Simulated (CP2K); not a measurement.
# GeO (SMILES [O]=[Ge]): PM6

What is the vertical singlet–triplet gap of GeO at PM6? 

Program for the calculation: CP2K 2026.2.

3 further runs of the same task are left out: 1 that didn't finish, 2 set aside as unsound or not needed.

## (1) The system as given

GeO has 2 atoms, charge 0, and is taken as a singlet. SMILES: `[O]=[Ge]`. Geometry: a GFN2-xTB relaxation, a rough one for these elements and not checked as a minimum.

Bond lengths: O1–Ge2 1.576 Å.

## (2) A single-point energy at PM6

The input, molecule.pdb:

```
HETATM    1 O    MOL A   1       0.000   0.000   0.000  1.00  0.00           O
HETATM    2 Ge   MOL A   1       0.000   0.000   1.576  1.00  0.00          GE
END
```

The input, molecule.inp:

```
&GLOBAL
  PROJECT_NAME molecule
  RUN_TYPE ENERGY
  PRINT_LEVEL MEDIUM
&END GLOBAL

&FORCE_EVAL
  METHOD QUICKSTEP
  &DFT
    &QS
      METHOD PM6
      EPS_DEFAULT 1.0E-10
      &SE
        &COULOMB
          CUTOFF [angstrom] 50
          RC_RANGE [angstrom] 0
        &END COULOMB
        &EXCHANGE
          CUTOFF [angstrom] 50
          RC_RANGE [angstrom] 0
        &END EXCHANGE
      &END SE
    &END QS
    &POISSON
      PERIODIC NONE
      POISSON_SOLVER ANALYTIC
    &END POISSON
    &SCF
      SCF_GUESS ATOMIC
      EPS_SCF 1.0E-07
      MAX_SCF 150
      &DIAGONALIZATION
        ALGORITHM STANDARD
      &END DIAGONALIZATION
      &MIXING
        METHOD DIRECT_P_MIXING
        ALPHA 0.4
      &END MIXING
    &END SCF
    &PRINT
      &MOMENTS
        PERIODIC F
        REFERENCE COM
        MAX_MOMENT 1
      &END MOMENTS
      &MO ON
        ENERGIES T
        OCCUPATION_NUMBERS T
        NDIGITS 6
        &EACH
          QS_SCF 0
        &END EACH
        ADD_LAST NUMERIC
      &END MO
      &HIRSHFELD OFF
      &END HIRSHFELD
    &END PRINT
  &END DFT
  &SUBSYS
    &CELL
      ABC 12 12 13.6
      PERIODIC NONE
    &END CELL
    &TOPOLOGY
      COORD_FILE_NAME molecule.pdb
      COORD_FILE_FORMAT PDB
      CONN_FILE_FORMAT OFF
      &CENTER_COORDINATES
      &END CENTER_COORDINATES
    &END TOPOLOGY
  &END SUBSYS
&END FORCE_EVAL
```

The run is started by

```sh
OMP_NUM_THREADS=1 cp2k.psmp -i molecule.inp -o molecule.out
```

The log of the run:

```text
CP2K| version string:                                       CP2K version 2026.2
[...]
 GLOBAL| Method name                                                        CP2K
[...]
 GLOBAL| Run type                                                         ENERGY
[...]
                             - Atoms:                                          2
[...]
                             - Spherical basis functions:                      8
[...]
 Number of electrons:                                                         10
[...]
     1 P_Mix/Diag. 0.40E+00    0.0     0.87222852       -12.1065622333 -1.21E+01
[...]
    16 DIIS/Diag.  0.63E-07    0.0     0.00000009       -13.6173213811 -2.33E-12
  *** SCF run converged in    16 steps ***
  Core-core repulsion energy [eV]:                            162.63150910411349
  Core Hamiltonian energy [eV]:                              -625.84903041585176
  Two-electron integral energy [eV]:                          185.34272422681991
  Electronic energy [eV]:                                    -533.17766830244170
  Total energy [eV]:                                         -370.54615919832821
  Atomic reference energy [eV]:                               370.26362650169341
  Heat of formation [kcal/mol]:                                -6.51535928103329
[...]
 SE_DIPOLE| Moment [Debye]          0.00000000       0.00000000      -3.00147269
 SE_DIPOLE| Derivative [a.u.]       0.00000000       0.00000000       0.00000000
 ENERGY| Total FORCE_EVAL ( QS ) energy [hartree]            -13.617321381067837
[...]
```

Run time: 0.22 s. Hardware: 1 thread of Arm Neoverse V2, shared host.

## (3) The triplet, same level

molecule.pdb is that of step 2.

The input, job.inp:

```
&global
    project_name job
    run_type ENERGY
    print_level MEDIUM
&end global
&force_eval
    method Quickstep
    &dft
        charge 0
        multiplicity 3
        unrestricted_kohn_sham T
        &qs
            method PM6
            eps_default 1.0E-10
            &se
                &coulomb
                    cutoff [angstrom] 50
                    rc_range [angstrom] 0
                &end coulomb
                &exchange
                    cutoff [angstrom] 50
                    rc_range [angstrom] 0
                &end exchange
            &end se
        &end qs
        &poisson
            periodic NONE
            poisson_solver ANALYTIC
        &end poisson
        &scf
            scf_guess ATOMIC
            eps_scf 1.0E-07
            max_scf 50
            &ot ON
                minimizer DIIS
                preconditioner FULL_ALL
            &end ot
            &outer_scf
                eps_scf 1.0E-07
                max_scf 5
            &end outer_scf
        &end scf
        &print
            &moments
                periodic F
                reference COM
                max_moment 1
            &end moments
            &mo_cubes
                nlumo 1
                nhomo -1
                write_cube F
            &end mo_cubes
            &hirshfeld OFF
            &end hirshfeld
        &end print
    &end dft
    &subsys
        &cell
            abc [angstrom] 12 12 13.6
            periodic NONE
        &end cell
        &topology
            coord_file_name molecule.pdb
            coord_file_format PDB
            conn_file_format OFF
            &center_coordinates
            &end center_coordinates
        &end topology
    &end subsys
&end force_eval
```

The run is started by

```sh
OMP_NUM_THREADS=1 cp2k.psmp -i job.inp > job.out 2>&1
```

The log of the run:

```text
CP2K| version string:                                       CP2K version 2026.2
[...]
 GLOBAL| Method name                                                        CP2K
[...]
 GLOBAL| Run type                                                         ENERGY
[...]
                             - Atoms:                                          2
[...]
                             - Spherical basis functions:                      8
[...]
 Number of electrons:                                                          6
[...]
     1 OT DIIS     0.15E+00    0.0     0.28829717       -12.5794407722 -1.26E+01
[...]
    41 OT DIIS     0.15E+00    0.0     0.00000009       -13.5267807428 -3.82E-13
  *** SCF run converged in    41 steps ***
  Core-core repulsion energy [eV]:                            162.63150910411349
  Core Hamiltonian energy [eV]:                              -612.28470449142878
  Two-electron integral energy [eV]:                          163.14154450110127
  Electronic energy [eV]:                                    -530.71393224087819
  Total energy [eV]:                                         -368.08242313676470
  Atomic reference energy [eV]:                               370.26362650169341
  Heat of formation [kcal/mol]:                                50.29974851327714
[...]
 SE_DIPOLE| Moment [Debye]         -0.00000358      -0.00000242      -2.56456999
 SE_DIPOLE| Derivative [a.u.]       0.00000000       0.00000000       0.00000000
 *** WARNING in qs_scf_post_se.F:140 :: Printing of MO cube files not ***
 *** implemented for Semi-Empirical method.                           ***
 ENERGY| Total FORCE_EVAL ( QS ) energy [hartree]            -13.526780742835287
[...]
```

Run time: 0.64 s. Hardware: 1 thread of Arm Neoverse V2, shared host.

## (4) Summary of results

Level: PM6.

| quantity | value |
| --- | --- |
| singlet: total energy | -13.61732 Eh |
| singlet: dipole moment | 3.00 D |
| singlet: HOMO energy | -9.07 eV |
| singlet: heat of formation | -6.5 kcal/mol |
| triplet: total energy | -13.52678 Eh |
| triplet: dipole moment | 2.56 D |
| triplet: heat of formation | 50.3 kcal/mol |
| vertical energy of the triplet above the singlet | 2.464 eV |

In words: At this shape the triplet lies 2.46 eV (238 kJ/mol) above the singlet.
